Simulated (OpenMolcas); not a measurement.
**Dy³⁺ in Cs2ZrCl6: CASSCF levels and susceptibility**

Aim: the ligand-field states of Dy³⁺ in this surrounding, its lowest levels with spin-orbit coupling and its magnetic susceptibility.

Program: OpenMolcas 26.06. Level of theory: state-averaged CASSCF, spin-orbit coupling by RASSI with atomic mean-field integrals. These are calculated values, not measurements, unless marked.

## (1) Starting point

* Species: Dy³⁺ (dysprosium, Z = 66, 63 electrons)
* Basis: ANO-RCC-VDZP [7s6p4d2f1g], 176 functions with the ligands
* Scalar Hamiltonian: DKH2, point nucleus
* Inactive shells: 1s 2s 2p 3s 3p 3d 4s 4p 4d 5s 5p of the metal, and all ligand shells
* Active space: 9 electrons in 7 orbitals (4f)
* Some configurations of this space: 4f9
* Orbitals: optimised for the highest spin of each parity, averaged over all roots

Outer shells as boxes (Hund's rule):

4f9
```
4f [↑↓][↑↓][↑ ][↑ ][↑ ][↑ ][↑ ]
```

Dy³⁺ is taken with its 6 nearest chloride ions at 2.446 Å, on the cation site of Cs2ZrCl6 (a = 10.407 Å). The rest of the host is ab initio model potentials to 7.6 Å and point charges beyond; the distance is set by hand, nothing relaxes, and no local charge compensation is placed. Ligand basis ANO-RCC-VDZP.

```xyz
15

Dy    0.0000    0.0000    0.0000
Cl    2.4460    0.0000    0.0000
Cl    0.0000    2.4460    0.0000
Cl   -2.4460    0.0000    0.0000
Cl    0.0000   -2.4460    0.0000
Cl    0.0000    0.0000    2.4460
Cl    0.0000    0.0000   -2.4460
Cs    2.6018   -2.6018   -2.6018
Cs   -2.6018    2.6018    2.6018
Cs    2.6018   -2.6018    2.6018
Cs   -2.6018    2.6018   -2.6018
Cs    2.6018    2.6018   -2.6018
Cs   -2.6018   -2.6018    2.6018
Cs    2.6018    2.6018    2.6018
Cs   -2.6018   -2.6018   -2.6018
```

Each step is its own input file, run in one work folder so that later steps find the files of earlier ones. Labels, J, g values, rates, χT and fits are worked out afterwards by a script from the matrices that RASSI stores.

## (2) One- and two-electron integrals

The input, a.inp:

```
&GATEWAY
Basis set
Dy.ANO-RCC-VDZP.
Dy1 0.0 0.0 0.0 Angstrom
End of basis
Basis set
Cl.ANO-RCC-VDZP.
L1 2.446000 0.000000 0.000000 Angstrom
L2 0.000000 2.446000 0.000000 Angstrom
L3 0.000000 0.000000 2.446000 Angstrom
End of basis
Basis set
Cs.EMB-AIMP.Seijo.0s.0s.ECP.Cs2ZrCl6.
PseudoCharge
* 4 symmetry-unique lattice sites within 7.6 angstrom
End of basis
Basis set
Cl.EMB-AIMP.Seijo.0s.0s.ECP.Cs2ZrCl6.
PseudoCharge
* 12 symmetry-unique lattice sites within 7.6 angstrom
End of basis
Basis set
Zr.EMB-AIMP.Seijo.0s.0s.ECP.Cs2ZrCl6.
PseudoCharge
* 6 symmetry-unique lattice sites within 7.6 angstrom
End of basis
Symmetry
XYZ
AngMom=0.0 0.0 0.0
AMFI
RICD
XField
1385 Angstrom 0
* Evjen-weighted lattice charges
&SEWARD
```

Started as:

```
$ OMP_NUM_THREADS=1 MOLCAS_MEM=2457 MOLCAS_PROJECT=a pymolcas a.inp > a.log
```

The log of the run:

```text
Basis set label: DY.ANO-RCC...7S6P4D2F1G.

      Electronic valence basis set:
      ------------------
      Associated Effective Charge  66.000000 au
      Associated Actual Charge     66.000000 au
      Nuclear Model: Point charge

      Shell  nPrim  nBasis  Cartesian Spherical Contaminant
         s      25       7        X
         p      22       6        X
         d      15       4                 X
         f      11       2                 X
         g       4       1                 X
                  Relativistic Douglas-Kroll-Hess integrals:
                    - DKH order of Hamiltonian: 2
                    - DKH order of Properties : 0
                  Atomic mean-field integrals
```

## (3) CASSCF: sextets, 21 roots

The input, a.inp:

```
&RASSCF
FileOrb=start.orb
Symmetry=2
Spin=6
nActEl=9 0 0
Inactive=42 39
Ras2=0 7
CIRoot=21 21 1
SDav=21
CIMx=300
Iter=150 100
PrWF=0.3
OrbListing=Nothing
MaxOrb=0
LevShft=1.0
>>> COPY $Project.JobIph JOB001
```

start.orb holds start orbitals that the driver prepared beforehand, or those of the step before.

The log of the run:

```text
Wave function specifications:
      -----------------------------

      Number of closed shell electrons         162
      Number of electrons in active shells       9
      Max number of holes in RAS1 space          0
      Max nr of electrons in RAS3 space          0
      Number of inactive orbitals               81
      Number of active orbitals                  7
      Number of secondary orbitals              88
      Spin quantum number                      2.5
      State symmetry                             2
Orbital specifications:
      -----------------------

      Symmetry species                           1   2
                                                ag  au
      Frozen orbitals                            0   0
      Inactive orbitals                         42  39
      Active orbitals                            0   7
      RAS1 orbitals                              0   0
      RAS2 orbitals                              0   7
      RAS3 orbitals                              0   0
      Secondary orbitals                        48  40
      Deleted orbitals                           0   0
      Number of basis functions                 90  86
      Number of CSFs                            21
      Number of root(s) required                21
      Iter CI   SX   CI       RASSCF       Energy    max ROT     max BLB   max BLB  Level Ln srch  Step   QN
          iter iter root      energy       change     param      element    value   shift minimum  type update
 Nr of preliminary CI iterations:   1
      Total energies have been shifted. Add               -14000.00 au
        1   1   10    0  -911.77825239    0.00E+00  -6.25E-02   42  45 1  2.83E-01*  1.41   0.00    SX    NO
        2   1   10    0  -912.17405866   -3.96E-01*  5.58E-02   42  45 1  1.98E-01*  0.94   0.00    SX    NO
        3   1   10    0  -912.31067816   -1.37E-01*  3.29E-02   42  45 1  1.20E-01*  0.98   0.00    SX    NO
        4   1   10    0  -912.34653472   -3.59E-02*  1.83E-02   42  45 1  6.21E-02*  0.85   0.00    SX    NO
        5   1   10    0  -912.35896856   -1.24E-02*  2.11E-02   42  45 1  3.86E-02*  0.90   1.27    QN   YES
        6   1    9    0  -912.36523188   -6.26E-03* -4.43E-03   41  48 2  6.03E-03*  0.86   1.21    QN   YES
        7   1    8    0  -912.36570453   -4.73E-04*  6.85E-04   36  45 1  2.25E-03*  0.86   1.23    QN   YES
        8   1    8    0  -912.36575946   -5.49E-05*  3.40E-04   36  45 1  9.89E-04*  0.86   1.30    QN   YES
        9   1    7    0  -912.36576734   -7.88E-06* -1.06E-04   22  43 1 -2.20E-04*  0.86   1.24    QN   YES
       10   1    7    0  -912.36576826   -9.26E-07*  6.18E-05   33  44 1 -1.27E-04*  0.86   1.33    QN   YES
       11   1    6    0  -912.36576843   -1.62E-07* -3.83E-05   22  43 1 -5.74E-05   0.86   1.37    QN   YES
       12   1    5    0  -912.36576847   -3.90E-08* -1.83E-05   42  45 1 -2.47E-05   0.86   1.40    QN   YES
       13   1    5    0  -912.36576848   -9.22E-09  -5.85E-06   42  45 1 -1.08E-05   0.86   1.31    QN   YES
      Convergence after 13 iterations
       14   1    5    0  -912.36576848   -1.55E-09  -5.85E-06   39  84 2 -3.83E-06   0.86   1.31    QN   YES
      Natural orbitals and occupation numbers for root  1
      sym 2:   1.319768   1.000000   1.052276   1.319768   1.627956   1.627956   1.052276
      Natural orbitals and occupation numbers for root  2
      sym 2:   1.625828   1.324325   1.049848   1.049848   1.324325   1.625828   1.000000
      Natural orbitals and occupation numbers for root  3
      sym 2:   1.625799   1.049816   1.000000   1.324385   1.049816   1.324385   1.625799
::    RASSCF root number  1 Total energy: -14912.40090063
::    RASSCF root number  2 Total energy: -14912.40090063
::    RASSCF root number  3 Total energy: -14912.40090063
::    RASSCF root number  4 Total energy: -14912.39950486
::    RASSCF root number  5 Total energy: -14912.39950486
::    RASSCF root number  6 Total energy: -14912.39950486
::    RASSCF root number  7 Total energy: -14912.39868965
::    RASSCF root number  8 Total energy: -14912.39868965
::    RASSCF root number  9 Total energy: -14912.39835026
::    RASSCF root number 10 Total energy: -14912.39835026
::    RASSCF root number 11 Total energy: -14912.39835026
::    RASSCF root number 12 Total energy: -14912.36638524
::    RASSCF root number 13 Total energy: -14912.36638524
::    RASSCF root number 14 Total energy: -14912.36638524
::    RASSCF root number 15 Total energy: -14912.36540977
::    RASSCF root number 16 Total energy: -14912.36540977
::    RASSCF root number 17 Total energy: -14912.36540977
::    RASSCF root number 18 Total energy: -14912.36468838
::    RASSCF root number 19 Total energy: -14912.24247268
::    RASSCF root number 20 Total energy: -14912.24247268
::    RASSCF root number 21 Total energy: -14912.24247268
```

## (4) CASSCF: quartets, 162 roots

The input, a.inp:

```
&RASSCF
FileOrb=start.orb
Symmetry=2
Spin=4
nActEl=9 0 0
Inactive=42 39
Ras2=0 7
CIRoot=162 162 1
SDav=224
CIMx=300
Iter=150 100
PrWF=0.3
OrbListing=Nothing
MaxOrb=0
CIOnly
LevShft=1.0
>>> COPY $Project.JobIph JOB002
```

The log of the run:

```text
Wave function specifications:
      -----------------------------

      Number of closed shell electrons         162
      Number of electrons in active shells       9
      Max number of holes in RAS1 space          0
      Max nr of electrons in RAS3 space          0
      Number of inactive orbitals               81
      Number of active orbitals                  7
      Number of secondary orbitals              88
      Spin quantum number                      1.5
      State symmetry                             2
Orbital specifications:
      -----------------------

      Symmetry species                           1   2
                                                ag  au
      Frozen orbitals                            0   0
      Inactive orbitals                         42  39
      Active orbitals                            0   7
      RAS1 orbitals                              0   0
      RAS2 orbitals                              0   7
      RAS3 orbitals                              0   0
      Secondary orbitals                        48  40
      Deleted orbitals                           0   0
      Number of basis functions                 90  86
      Number of CSFs                           224
      Number of root(s) required               162
      Iter CI   SX   CI       RASSCF       Energy    max ROT     max BLB   max BLB  Level Ln srch  Step   QN
          iter iter root      energy       change     param      element    value   shift minimum  type update
 Nr of preliminary CI iterations:   1
        1   1    0    0-14912.22946478    0.00E+00   0.00E+00   46  53 2 -1.26E-02*  0.00   0.00    SX    NO
      Natural orbitals and occupation numbers for root  1
      sym 2:   1.376050   1.466714   1.059151   1.212408   1.381546   1.362579   1.141552
      Natural orbitals and occupation numbers for root  2
      sym 2:   1.466714   1.228839   1.067843   1.371622   1.119908   1.365890   1.379185
      Natural orbitals and occupation numbers for root  3
      sym 2:   1.490244   1.418694   0.995851   1.160816   1.386778   1.386789   1.160829
::    RASSCF root number  1 Total energy: -14912.28856060
::    RASSCF root number  2 Total energy: -14912.28856060
::    RASSCF root number  3 Total energy: -14912.28850763
::    RASSCF root number  4 Total energy: -14912.28850763
::    RASSCF root number  5 Total energy: -14912.28850763
::    RASSCF root number  6 Total energy: -14912.28827377
::    RASSCF root number  7 Total energy: -14912.28818449
::    RASSCF root number  8 Total energy: -14912.28818449
::    RASSCF root number  9 Total energy: -14912.28818449
::    RASSCF root number 10 Total energy: -14912.28805847
::    RASSCF root number 11 Total energy: -14912.28805847
::    RASSCF root number 12 Total energy: -14912.28805847
::    RASSCF root number 13 Total energy: -14912.28724468
::    RASSCF root number 14 Total energy: -14912.28724468
::    RASSCF root number 15 Total energy: -14912.28724468
::    RASSCF root number 16 Total energy: -14912.28704674
::    RASSCF root number 17 Total energy: -14912.28693209
::    RASSCF root number 18 Total energy: -14912.28693209
::    RASSCF root number 19 Total energy: -14912.28693209
::    RASSCF root number 20 Total energy: -14912.28641155
::    RASSCF root number 21 Total energy: -14912.28641155
::    RASSCF root number 22 Total energy: -14912.28641155
::    RASSCF root number 23 Total energy: -14912.28617152
::    RASSCF root number 24 Total energy: -14912.28617152
::    RASSCF root number 25 Total energy: -14912.28617152
::    RASSCF root number 26 Total energy: -14912.28558316
::    RASSCF root number 27 Total energy: -14912.28558316
::    RASSCF root number 28 Total energy: -14912.28556240
::    RASSCF root number 29 Total energy: -14912.28556240
::    RASSCF root number 30 Total energy: -14912.28556240
```

CIOnly: the orbitals of an earlier block are kept, and only the CI is solved.

## (5) CASSCF: doublets, 162 roots

The input, a.inp:

```
&RASSCF
FileOrb=start.orb
Symmetry=2
Spin=2
nActEl=9 0 0
Inactive=42 39
Ras2=0 7
CIRoot=162 162 1
SDav=490
CIMx=300
Iter=150 100
PrWF=0.3
OrbListing=Nothing
MaxOrb=0
CIOnly
LevShft=1.0
>>> COPY $Project.JobIph JOB003
```

Started as:

```
$ OMP_NUM_THREADS=1 MOLCAS_MEM=2457 MOLCAS_PROJECT=a pymolcas a.inp > a.log
```

The log of the run:

```text
Wave function specifications:
      -----------------------------

      Number of closed shell electrons         162
      Number of electrons in active shells       9
      Max number of holes in RAS1 space          0
      Max nr of electrons in RAS3 space          0
      Number of inactive orbitals               81
      Number of active orbitals                  7
      Number of secondary orbitals              88
      Spin quantum number                      0.5
      State symmetry                             2
Orbital specifications:
      -----------------------

      Symmetry species                           1   2
                                                ag  au
      Frozen orbitals                            0   0
      Inactive orbitals                         42  39
      Active orbitals                            0   7
      RAS1 orbitals                              0   0
      RAS2 orbitals                              0   7
      RAS3 orbitals                              0   0
      Secondary orbitals                        48  40
      Deleted orbitals                           0   0
      Number of basis functions                 90  86
      Number of CSFs                           490
      Number of root(s) required               162
      Iter CI   SX   CI       RASSCF       Energy    max ROT     max BLB   max BLB  Level Ln srch  Step   QN
          iter iter root      energy       change     param      element    value   shift minimum  type update
 Nr of preliminary CI iterations:   1
        1   1    0    0-14912.19540850    0.00E+00   0.00E+00   46  53 2 -1.60E-02*  0.00   0.00    SX    NO
      Natural orbitals and occupation numbers for root  1
      sym 2:   1.507688   1.023069   1.174553   1.319823   1.445429   1.409340   1.120098
      Natural orbitals and occupation numbers for root  2
      sym 2:   1.498169   1.191782   1.038056   1.319823   1.089038   1.397580   1.465553
      Natural orbitals and occupation numbers for root  3
      sym 2:   1.500307   0.883587   1.206039   1.368135   1.417953   1.417980   1.205999
::    RASSCF root number  1 Total energy: -14912.23276923
::    RASSCF root number  2 Total energy: -14912.23276923
::    RASSCF root number  3 Total energy: -14912.23271705
::    RASSCF root number  4 Total energy: -14912.23271705
::    RASSCF root number  5 Total energy: -14912.23271705
::    RASSCF root number  6 Total energy: -14912.23257826
::    RASSCF root number  7 Total energy: -14912.23149793
::    RASSCF root number  8 Total energy: -14912.23149793
::    RASSCF root number  9 Total energy: -14912.23149793
::    RASSCF root number 10 Total energy: -14912.23127960
::    RASSCF root number 11 Total energy: -14912.23127960
::    RASSCF root number 12 Total energy: -14912.23127960
::    RASSCF root number 13 Total energy: -14912.23097978
::    RASSCF root number 14 Total energy: -14912.23097978
::    RASSCF root number 15 Total energy: -14912.23097612
::    RASSCF root number 16 Total energy: -14912.23097612
::    RASSCF root number 17 Total energy: -14912.23097612
::    RASSCF root number 18 Total energy: -14912.22504578
::    RASSCF root number 19 Total energy: -14912.22504578
::    RASSCF root number 20 Total energy: -14912.22504578
::    RASSCF root number 21 Total energy: -14912.22491254
::    RASSCF root number 22 Total energy: -14912.22491254
::    RASSCF root number 23 Total energy: -14912.22491254
::    RASSCF root number 24 Total energy: -14912.22380382
::    RASSCF root number 25 Total energy: -14912.22372205
::    RASSCF root number 26 Total energy: -14912.22372205
::    RASSCF root number 27 Total energy: -14912.22372205
::    RASSCF root number 28 Total energy: -14912.22365495
::    RASSCF root number 29 Total energy: -14912.22365495
::    RASSCF root number 30 Total energy: -14912.22333001
```

CIOnly: the orbitals of an earlier block are kept, and only the CI is solved.

[end of part 1 of 2]

Cost: the OpenMolcas run behind this (15 atoms in its input) took 1.9 min of wall time on one thread of Arm Neoverse V2. The machine was shared with other jobs, which can slow a run.
